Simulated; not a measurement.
# SrMn2As2: the cost of one run

Program: an electronic-structure code. Level of theory: DFT PBE with spin–orbit coupling, plane waves, PAW (the target; the first runs use scalar-relativistic PBE). These are calculated values, not measurements.

2 further runs of the same task are left out: 2 that didn't finish. Runs told in other sessions of the task aren't counted.

## Step 1: Starting point

Symmetry: P-3m1, No. 164, trigonal system. The conventional cell has a = 4.076 Å, b = 4.076 Å, c = 7.351 Å, α = 90.00°, β = 90.00°, γ = 120.00°. Around As (site symmetry 3m) lie 4 Mn at 2.43 to 2.48 Å and 3 Sr at 3.14 Å. Mn (site symmetry 3m) has 4 As at 2.43 to 2.48 Å in its first shell of neighbours. Sr (site symmetry -3m) is surrounded by 6 As at 3.14 Å.

Coordinates:

```cif
data_structure
_symmetry_space_group_name_H-M 'P 1'
_symmetry_Int_Tables_number 1
_cell_length_a 4.0763
_cell_length_b 4.0763
_cell_length_c 7.3515
_cell_angle_alpha 90.000
_cell_angle_beta 90.000
_cell_angle_gamma 120.000
_cell_volume 105.79
loop_
_atom_site_label
_atom_site_type_symbol
_atom_site_fract_x
_atom_site_fract_y
_atom_site_fract_z
_atom_site_occupancy
As1 As 0.66667 0.33333 0.71796 1
As2 As 0.33333 0.66667 0.28204 1
Mn1 Mn 0.66667 0.33333 0.38768 1
Mn2 Mn 0.33333 0.66667 0.61232 1
Sr1 Sr 0.00000 0.00000 0.00000 1
```

Starting moments: Mn 3.50 μB.

## Step 2: Relaxing cell and atoms (PBE, 6×6×4 mesh)

Contents of input.yaml:

```yaml
crystal:
  lattice:
    - [4.0763099881, 0.0, 0.0]
    - [-2.0381549941, 3.5301880034, 0.0]
    - [0.0, 0.0, 7.351467]
  atoms:
    - { symbol: As, position: [0.6666666667, 0.3333333333, 0.717957] }
    - { symbol: As, position: [0.3333333333, 0.6666666667, 0.282043] }
    - { symbol: Mn, position: [0.6666666667, 0.3333333333, 0.387683], spin: 3.5 }
    - { symbol: Mn, position: [0.3333333333, 0.6666666667, 0.612317], spin: 3.5 }
    - { symbol: Sr, position: [0.0, 0.0, 0.0] }
basis:
  ecutwfc: 420
  ecutrho_ratio: 4
kpoints:
  mp_grid: { grid: [6, 6, 4] }
hamiltonian:
  xc: pbe
scf:
  occupations: { method: gaussian, width: 0.05 }
output:
  forces: true
  stress: true
  eigenvalues: true
  populations: true
magnetization:
  spin_polarized: true
relax:
  f_tol: 0.03
  max_steps: 60
  cell: { stress_tol: 0.3 }
```

On the command line:

```bash
$ dft run input.yaml --threads 4 --pin off --max-ram 7168MiB --backend cpu --events-out ev --progress --plain --runs-dir out
```

What time and memory should one allow on 4 threads of Arm Neoverse V1, shared host?

About 19 s, with a peak of 0.6 GiB.
